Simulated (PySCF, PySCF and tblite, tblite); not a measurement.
# C₆H₁₀F₂: a path driven as ring inversion, and NMR exchange, part 4 of 4

PySCF and tblite. Atoms count from 0. Earlier steps stand in the parts before.

### Step 23. Single-point energy, minimum 1: PBE0/pcseg-1

Job settings and geometry (Å):

```
{"job": {"kind": "sp", "xc": "PBE0", "basis": "pcseg-1", "pop": false}, "charge": 0, "multiplicity": 1}
F     -2.463813    -0.749954     0.449972
C     -1.224033    -0.267150     0.824886
C     -0.954210     1.045680     0.094694
C      0.539385     1.346932     0.142032
C      1.308246     0.340203    -0.720370
C      0.637280    -1.036844    -0.742470
F     -0.208405    -1.112200    -1.835298
C     -0.153733    -1.327815     0.529155
H     -1.298892    -0.105735     1.908835
H     -1.532518     1.848628     0.552930
H     -1.280703     0.939785    -0.941071
H      0.729956     2.357988    -0.217992
H      0.880655     1.294034     1.178451
H      1.354531     0.692864    -1.752100
H      2.330582     0.237377    -0.355819
H      1.381076    -1.827098    -0.909771
H     -0.650772    -2.294457     0.431216
H      0.552680    -1.385114     1.357152
```

The log of the run:

```text
coarse grid: 14888 points
cycle   1  E = -433.6505054044  dE =  9.356e-01  |g| = 5.966e-01  |ddm| = 4.036e+00
cycle   2  E = -433.6117247088  dE =  3.878e-02  |g| = 7.968e-01  |ddm| = 1.145e+00
cycle   3  E = -433.7191167278  dE = -1.074e-01  |g| = 7.117e-02  |ddm| = 6.544e-01
cycle   4  E = -433.7198953399  dE = -7.786e-04  |g| = 3.442e-02  |ddm| = 7.920e-02
cycle   5  E = -433.7201666044  dE = -2.713e-04  |g| = 4.344e-03  |ddm| = 3.525e-02
cycle   6  E = -433.7201704531  dE = -3.849e-06  |g| = 1.313e-03  |ddm| = 6.022e-03
final grid: 144176 points
cycle   7  E = -433.7839503356  dE = -4.937e-05  |g| = 9.670e-03  |ddm| = 3.461e-02
cycle   8  E = -433.7839331470  dE =  1.719e-05  |g| = 1.341e-02  |ddm| = 2.027e-02
cycle   9  E = -433.7839731073  dE = -3.996e-05  |g| = 1.144e-03  |ddm| = 1.164e-02
cycle  10  E = -433.7839733309  dE = -2.236e-07  |g| = 3.150e-04  |ddm| = 1.287e-03
cycle  11  E = -433.7839733478  dE = -1.685e-08  |g| = 4.283e-05  |ddm| = 3.008e-04
cycle  12  E = -433.7839733482  dE = -4.010e-10  |g| = 1.321e-05  |ddm| = 6.683e-05
converged SCF energy = -433.7839733482
```

Run time: 5.1 s. Hardware: 1 thread of AMD EPYC 9R45, shared host; peak memory 0.6 GiB.

Key values: HOMO -8.55 eV, LUMO 1.00 eV; dipole 3.36 D.

**Single-point energy, saddle of leg 2: PBE0/pcseg-1**

Job settings and geometry (Å):

```
{"job": {"kind": "sp", "xc": "PBE0", "basis": "pcseg-1", "pop": false}, "charge": 0, "multiplicity": 1}
F     -2.419782    -0.673817     0.996560
C     -1.100557    -0.259292     0.939602
C     -0.997353     0.987652     0.072862
C      0.460764     1.431059     0.015179
C      1.371565     0.332490    -0.563087
C      0.655021    -1.000290    -0.770458
F     -0.102427    -0.935434    -1.929013
C     -0.236709    -1.408558     0.399567
H     -0.831275    -0.021402     1.977618
H     -1.617049     1.777354     0.500276
H     -1.374311     0.764271    -0.925309
H      0.536615     2.333759    -0.590520
H      0.787452     1.685078     1.025909
H      1.768236     0.640299    -1.531674
H      2.218451     0.156427     0.100558
H      1.389543    -1.793332    -0.966154
H     -0.903937    -2.202903     0.058389
H      0.395755    -1.813363     1.189696
```

The log of the run:

```text
coarse grid: 14888 points
cycle   1  E = -433.6512372677  dE =  9.287e-01  |g| = 5.938e-01  |ddm| = 4.050e+00
cycle   2  E = -433.6126059425  dE =  3.863e-02  |g| = 7.930e-01  |ddm| = 1.129e+00
cycle   3  E = -433.7188109921  dE = -1.062e-01  |g| = 7.198e-02  |ddm| = 6.460e-01
cycle   4  E = -433.7196241488  dE = -8.132e-04  |g| = 3.429e-02  |ddm| = 8.030e-02
cycle   5  E = -433.7198940360  dE = -2.699e-04  |g| = 4.201e-03  |ddm| = 3.460e-02
cycle   6  E = -433.7198975860  dE = -3.550e-06  |g| = 1.346e-03  |ddm| = 5.769e-03
final grid: 144176 points
cycle   7  E = -433.7834347015  dE = -4.943e-05  |g| = 9.282e-03  |ddm| = 3.470e-02
cycle   8  E = -433.7834193483  dE =  1.535e-05  |g| = 1.275e-02  |ddm| = 1.935e-02
cycle   9  E = -433.7834557168  dE = -3.637e-05  |g| = 1.147e-03  |ddm| = 1.123e-02
cycle  10  E = -433.7834559347  dE = -2.178e-07  |g| = 3.103e-04  |ddm| = 1.240e-03
cycle  11  E = -433.7834559512  dE = -1.649e-08  |g| = 4.335e-05  |ddm| = 2.910e-04
cycle  12  E = -433.7834559516  dE = -3.940e-10  |g| = 1.633e-05  |ddm| = 6.610e-05
converged SCF energy = -433.7834559516
```

It took 5 s on 1 thread of AMD EPYC 9R45, shared host; peak memory 0.6 GiB.

In short: HOMO -8.60 eV, LUMO 0.95 eV; dipole 3.03 D.

### Step 24. Single-point energy, minimum 2: PBE0/pcseg-1

Job settings and geometry (Å):

```
{"job": {"kind": "sp", "xc": "PBE0", "basis": "pcseg-1", "pop": false}, "charge": 0, "multiplicity": 1}
F     -2.190591    -0.632834     1.477826
C     -0.935455    -0.276793     1.018438
C     -1.036015     0.960640     0.138834
C      0.368104     1.467500    -0.206931
C      1.379723     0.317432    -0.326420
C      0.705846    -0.972878    -0.779887
F      0.114501    -0.763627    -2.014776
C     -0.351746    -1.445257     0.221471
H     -0.345998    -0.066284     1.920508
H     -1.607261     1.734220     0.652909
H     -1.576400     0.690332    -0.769723
H      0.319463     2.010900    -1.150402
H      0.714150     2.162789     0.559290
H      2.164237     0.585913    -1.034816
H      1.850348     0.115888     0.636776
H      1.448403    -1.762170    -0.953362
H     -1.165282    -1.919768    -0.331426
H      0.077706    -2.187305     0.894796
```

The log of the run:

```text
coarse grid: 14888 points
cycle   1  E = -433.6539330915  dE =  9.338e-01  |g| = 5.910e-01  |ddm| = 4.048e+00
cycle   2  E = -433.6155651086  dE =  3.837e-02  |g| = 7.887e-01  |ddm| = 1.155e+00
cycle   3  E = -433.7207130229  dE = -1.051e-01  |g| = 7.269e-02  |ddm| = 6.624e-01
cycle   4  E = -433.7215504090  dE = -8.374e-04  |g| = 3.438e-02  |ddm| = 8.198e-02
cycle   5  E = -433.7218217040  dE = -2.713e-04  |g| = 4.121e-03  |ddm| = 3.480e-02
cycle   6  E = -433.7218250828  dE = -3.379e-06  |g| = 1.367e-03  |ddm| = 5.694e-03
final grid: 144176 points
cycle   7  E = -433.7844166014  dE = -4.430e-05  |g| = 9.783e-03  |ddm| = 3.540e-02
cycle   8  E = -433.7843976368  dE =  1.896e-05  |g| = 1.386e-02  |ddm| = 2.048e-02
cycle   9  E = -433.7844393922  dE = -4.176e-05  |g| = 1.140e-03  |ddm| = 1.204e-02
cycle  10  E = -433.7844396195  dE = -2.273e-07  |g| = 2.886e-04  |ddm| = 1.273e-03
cycle  11  E = -433.7844396339  dE = -1.443e-08  |g| = 4.194e-05  |ddm| = 2.741e-04
cycle  12  E = -433.7844396343  dE = -3.683e-10  |g| = 1.560e-05  |ddm| = 6.088e-05
converged SCF energy = -433.7844396343
```

Wall time 5 s (1 thread of AMD EPYC 9R45, shared host); peak memory 0.6 GiB.

This run: HOMO -8.59 eV, LUMO 1.02 eV; dipole 2.52 D.

Single-point energy, minimum 4: PBE0/pcseg-1:

Job settings and geometry (Å):

```
{"job": {"kind": "sp", "xc": "PBE0", "basis": "pcseg-1", "pop": false}, "charge": 0, "multiplicity": 1}
F     -2.509737    -0.452854     0.369468
C     -1.191022    -0.490367     0.792095
C     -0.656320     0.941367     0.881748
C     -0.023264     1.362682    -0.440762
C      1.226653     0.523104    -0.725628
C      1.065409    -0.908741    -0.205608
F      1.785125    -1.770408    -1.013587
C     -0.395455    -1.341757    -0.199095
H     -1.222592    -0.954222     1.785974
H      0.081751     1.003002     1.682644
H     -1.487663     1.600962     1.134444
H     -0.758130     1.234980    -1.236663
H      0.245563     2.418608    -0.407555
H      1.407254     0.474912    -1.800613
H      2.103016     0.979062    -0.262967
H      1.497815    -1.026451     0.796873
H     -0.813438    -1.205346    -1.198179
H     -0.468332    -2.400724     0.051540
```

The log of the run:

```text
coarse grid: 14888 points
cycle   1  E = -433.6520589777  dE =  9.354e-01  |g| = 5.977e-01  |ddm| = 4.047e+00
cycle   2  E = -433.6109306393  dE =  4.113e-02  |g| = 8.033e-01  |ddm| = 1.175e+00
cycle   3  E = -433.7201699542  dE = -1.092e-01  |g| = 7.375e-02  |ddm| = 6.768e-01
cycle   4  E = -433.7210513100  dE = -8.814e-04  |g| = 3.497e-02  |ddm| = 8.461e-02
cycle   5  E = -433.7213341976  dE = -2.829e-04  |g| = 4.199e-03  |ddm| = 3.612e-02
cycle   6  E = -433.7213378096  dE = -3.612e-06  |g| = 1.407e-03  |ddm| = 5.940e-03
final grid: 144176 points
cycle   7  E = -433.7829657266  dE = -4.678e-05  |g| = 9.791e-03  |ddm| = 3.533e-02
cycle   8  E = -433.7829461381  dE =  1.959e-05  |g| = 1.399e-02  |ddm| = 2.062e-02
cycle   9  E = -433.7829885150  dE = -4.238e-05  |g| = 1.162e-03  |ddm| = 1.214e-02
cycle  10  E = -433.7829887542  dE = -2.392e-07  |g| = 2.776e-04  |ddm| = 1.267e-03
cycle  11  E = -433.7829887676  dE = -1.344e-08  |g| = 4.613e-05  |ddm| = 2.643e-04
cycle  12  E = -433.7829887681  dE = -4.512e-10  |g| = 1.662e-05  |ddm| = 6.237e-05
converged SCF energy = -433.7829887681
```

It took 5 s on 1 thread of AMD EPYC 9R45, shared host; peak memory 0.62 GiB.

This run: HOMO -8.75 eV, LUMO 1.06 eV; dipole 2.07 D.

### Step 25. Single-point energy, saddle of leg 5: PBE0/pcseg-1

Job settings and geometry (Å):

```
{"job": {"kind": "sp", "xc": "PBE0", "basis": "pcseg-1", "pop": false}, "charge": 0, "multiplicity": 1}
F     -2.458969    -0.492576     0.244103
C     -1.192123    -0.422591     0.812377
C     -0.748531     1.038086     0.783819
C      0.028558     1.358476    -0.484674
C      1.317327     0.549638    -0.464061
C      1.036903    -0.949793    -0.531094
F      1.050277    -1.324743    -1.869739
C     -0.301044    -1.427782     0.060970
H     -1.342468    -0.746750     1.850069
H     -0.121713     1.240093     1.654577
H     -1.644032     1.656966     0.859546
H     -0.563535     1.100235    -1.363591
H      0.256099     2.424216    -0.525310
H      1.952003     0.805409    -1.314025
H      1.870210     0.770919     0.450977
H      1.871851    -1.505735    -0.085813
H     -0.894992    -1.786862    -0.783577
H     -0.115821    -2.287206     0.705447
```

The log of the run:

```text
coarse grid: 14888 points
cycle   1  E = -433.6428387964  dE =  9.210e-01  |g| = 6.102e-01  |ddm| = 4.007e+00
cycle   2  E = -433.5961639403  dE =  4.667e-02  |g| = 8.331e-01  |ddm| = 1.147e+00
cycle   3  E = -433.7142197388  dE = -1.181e-01  |g| = 7.245e-02  |ddm| = 6.661e-01
cycle   4  E = -433.7150645262  dE = -8.448e-04  |g| = 3.469e-02  |ddm| = 8.163e-02
cycle   5  E = -433.7153423367  dE = -2.778e-04  |g| = 4.330e-03  |ddm| = 3.524e-02
cycle   6  E = -433.7153462019  dE = -3.865e-06  |g| = 1.303e-03  |ddm| = 5.930e-03
final grid: 144176 points
cycle   7  E = -433.7778559615  dE = -5.053e-05  |g| = 9.381e-03  |ddm| = 3.579e-02
cycle   8  E = -433.7778400882  dE =  1.587e-05  |g| = 1.300e-02  |ddm| = 1.933e-02
cycle   9  E = -433.7778772026  dE = -3.711e-05  |g| = 1.141e-03  |ddm| = 1.103e-02
cycle  10  E = -433.7778774234  dE = -2.208e-07  |g| = 3.139e-04  |ddm| = 1.220e-03
cycle  11  E = -433.7778774409  dE = -1.746e-08  |g| = 4.746e-05  |ddm| = 3.152e-04
cycle  12  E = -433.7778774414  dE = -4.999e-10  |g| = 1.461e-05  |ddm| = 6.494e-05
converged SCF energy = -433.7778774414
```

Run time: 5 s. Hardware: 1 thread of AMD EPYC 9R45, shared host; peak memory 0.59 GiB.

Key values: HOMO -8.67 eV, LUMO 0.99 eV; dipole 2.85 D.

### Step 26. Second level: PBE0/pcseg-1 + D3(BJ)

Job settings and geometry (Å):

```
{"job": {"smiles": "F[C@@H]1CCC[C@H](F)C1", "charge": 0, "mult": 1, "motion": "ring", "what": "6-membered ring", "atoms": [1, 2, 3, 4, 5, 7], "ring": [1, 2, 3, 4, 5, 7], "study": "path", "level": {"kind": "nmr", "xc": "PBE0", "basis": "pcseg-1", "wide": true}, "fields": [270, 400, 800], "first": 4, "seed": 797, "kind": "pathvar"}, "charge": 0, "multiplicity": 1}
F     -2.405943    -0.537059     1.183307
C     -1.070514    -0.275566     0.938360
C     -0.932489     1.105596     0.308691
C      0.533309     1.389526    -0.007032
C      1.103712     0.317462    -0.931291
C      0.948200    -1.057346    -0.291765
F      1.431601    -2.022857    -1.155436
C     -0.513227    -1.357411     0.020598
H     -0.577299    -0.307095     1.919554
H     -1.331384     1.857653     0.991017
H     -1.526213     1.132078    -0.607168
H      0.623257     2.367234    -0.481384
H      1.108074     1.412939     0.921770
H      0.571003     0.320399    -1.884316
H      2.158838     0.506920    -1.134041
H      1.562572    -1.136926     0.615564
H     -1.086049    -1.371559    -0.909136
H     -0.606207    -2.337672     0.491052
```

The log of the run:

```text
stationary points (kcal/mol above the start)
  n  kind          group   xTB      DFT    lowest mode
  0  minimum      Cs       0.00     0.00     140.4
  1  saddle       C1       8.16    10.06    -111.7
  2  intermediate C1       5.32     5.51      63.8
  3  saddle       C1       5.79     5.89     -61.6
  4  intermediate C1       4.81     5.21      83.8
  5  intermediate C1       4.31     6.16      68.0
  6  saddle       Cs       7.95     9.51    -111.1
  7  minimum      Cs       2.71     0.60     109.9

GFN2-xTB energies: T/K, barrier G, reaction G (kcal/mol), k forward, k back (1/s)
 150.00     8.16     2.69       4.58   3.79e+04
 200.00     8.24     2.70   4.33e+03   3.84e+06
 250.00     8.34     2.71   2.58e+05   6.09e+07
 298.15     8.47     2.74   3.56e+06   3.61e+08
 350.00     8.63     2.77   2.64e+07   1.41e+09
 400.00     8.80     2.80   1.11e+08   3.74e+09
 500.00     9.20     2.87   8.04e+08   1.45e+10

PBE0/pcSseg-1 + D3(BJ) energies: T/K, barrier G, reaction G (kcal/mol), k forward, k back (1/s)
 150.00    10.12     0.72    0.00874     0.0963
 200.00    10.20     0.72       41.8        258
 250.00    10.30     0.74   6.51e+03   2.89e+04
 298.15    10.43     0.76   1.66e+05   6.02e+05
 350.00    10.59     0.79   1.98e+06   6.19e+06
 400.00    10.76     0.83   1.16e+07   3.28e+07
 500.00    11.16     0.90   1.36e+08   3.36e+08

PBE0/pcseg-1 + D3(BJ) energies: T/K, barrier G, reaction G (kcal/mol), k forward, k back (1/s)
 150.00    10.06     0.58      0.011     0.0771
 200.00    10.14     0.59       50.2        221
 250.00    10.24     0.61   7.59e+03   2.56e+04
 298.15    10.37     0.63    1.9e+05   5.47e+05
 350.00    10.53     0.66   2.22e+06   5.71e+06
 400.00    10.70     0.69   1.29e+07   3.07e+07
 500.00    11.10     0.77   1.47e+08   3.18e+08
```

Run time: 2.5 min. Hardware: 1 thread of AMD EPYC 9R45, shared host; peak memory 0.86 GiB. This counts the runs that the step sums up.

Barriers by level (kcal/mol; entropies in cal/(mol K)). Zero-point and thermal terms come from xTB in every row. ΔG‡ leaves symmetry out; the rate counts equivalent paths (a factor of 1 or 2) and all 3 saddles; effective ΔG‡, where given, is the barrier that would give that rate by Eyring's equation alone:

```csv
level,ΔE‡,with zero-point,ΔH‡,ΔS‡,ΔG‡ (298 K),ΔE of reaction,k at 298 K (1/s),effective ΔG‡
GFN2-xTB,8.16,8.15,7.79,-2.3,8.47,2.71,3.6e+06,8.52
PBE0/pcSseg-1 + D3(BJ),10.12,10.11,9.75,-2.3,10.43,0.73,1.7e+05,10.33
PBE0/pcseg-1 + D3(BJ),10.06,10.05,9.69,-2.3,10.37,0.60,1.9e+05,10.25
```

### Step 27. Results

This closing draws on all 4 parts.

| quantity | value |
| --- | --- |
| barrier (PBE0/pcSseg-1 + D3(BJ)) | ΔE‡ 10.1, ΔG‡(298 K) 10.4 kcal/mol |
| barrier (GFN2-xTB) | ΔE‡ 8.2 kcal/mol |
| rate at 298 K | 1.7e+05 s⁻¹ |
| end of the path | 0.7 kcal/mol from the start |

What this shows: DFT puts the top 10.1 kcal/mol above the start (xTB: 8.2); the rate from the DFT barrier is 1.7e+05 s⁻¹ at 298 K. An error of 1.4 kcal/mol changes that rate tenfold. It was not proven that each saddle links the two ends. Low legs of the path were not refined.
